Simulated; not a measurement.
# TiCuO3: the cost of one run

Computed with an electronic-structure code, driven from Python. Level of theory: DFT r2SCAN, plane waves, PAW.

## (1) The system

It takes space group P4/mmm (No. 123, tetragonal). The conventional cell has a = 4.014 Å, b = 4.014 Å, c = 3.778 Å, α = 90.00°, β = 90.00°, γ = 90.00°. Around Ti (site symmetry 4/mmm) lie 6 O at 1.89 to 2.01 Å. Around Cu (site symmetry 4/mmm) lie 4 O at 2.01 Å. O (site symmetry mmm) is surrounded by 2 Ti at 2.01 Å and 2 Cu at 2.01 Å. O (site symmetry 4/mmm) is surrounded by 2 Ti at 1.89 Å.

The script holds or builds the structure itself.

## (2) The code

File ticuo3_strain.py:

```python
"""Energy of TiCuO3 under rhombohedral strain, ions carried with the cell."""

import warnings

import dft as az
import numpy as np
from tabulate import tabulate

vectors0 = np.array([
    [4.013939, 0.0, 0.0],
    [0.0, 4.013939, 0.0],
    [0.0, 0.0, 3.777672],
])
sites = [
    ("Ti", (0.5, 0.5, 0.5)),
    ("Cu", (0.0, 0.0, 0.5)),
    ("O", (0.5, 0.0, 0.5)),
    ("O", (0.0, 0.5, 0.5)),
    ("O", (0.5, 0.5, 0.0)),
]


def on_lattice(cell):
    crystal = az.Crystal(lattice=az.Lattice.of(cell))
    for symbol, position in sites:
        crystal = crystal.atom(symbol, position)
    return crystal

warnings.simplefilter("ignore", az.DeckWarning)

# clamped ions: the fractional positions stay as typed
values = np.linspace(-0.05, 0.05, 7)
energies = []
for d in values:
    strain = d / 2 * (np.ones((3, 3)) - np.eye(3))
    cell = vectors0 @ (np.eye(3) + strain)
    base = (
        on_lattice(cell).calculation()
        .occupations("cold")
        .functional(az.Functional.R2SCAN)
        .basis(28 * az.Ha, xc_grid=3)
        .kpoints(9, 9, 9)
    )
    summary = base.run(threads=1, pin="off").report
    energies.append(summary["free_energy_ev"] / len(sites))
    print(f"d = {d:+.4f}  F = {energies[-1]:.5f} eV/atom")
energies = np.array(energies)

print(tabulate(zip(values, 1000 * (energies - energies.min())), headers=["strain", "dE (meV/atom)"], floatfmt=".3f"))
curvature = 2 * np.polyfit(values, energies, 3)[1]
volume = abs(np.linalg.det(vectors0)) / len(sites)
print(f"d2E/dd2 over the volume: {curvature / volume * 160.21766:.1f} GPa")
```

## (3) What the engine is handed

The engine receives this input (first run):

```yaml
crystal:
  lattice:
    - [4.013939, -0.10034847499999999, -0.10034847499999999]
    - [-0.10034847499999999, 4.013939, -0.10034847499999999]
    - [-0.0944418, -0.0944418, 3.777672]
  atoms:
    - { symbol: Ti, position: [0.5, 0.5, 0.5] }
    - { symbol: Cu, position: [0.0, 0.0, 0.5] }
    - { symbol: O, position: [0.5, 0.0, 0.5] }
    - { symbol: O, position: [0.0, 0.5, 0.5] }
    - { symbol: O, position: [0.5, 0.5, 0.0] }
basis:
  ecutwfc: 761.918814887664
  xc_grid: 3
kpoints:
  mp_grid:
    grid: [9, 9, 9]
hamiltonian:
  xc: r2scan
scf:
  occupations:
    method: cold
```

## (4) The run

Launch:

```console
$ python ticuo3_strain.py
```

Q: Estimate wall time and peak memory on 1 thread of Arm Neoverse V1, shared host.

About 9.7 min, with a peak of 0.99 GiB.
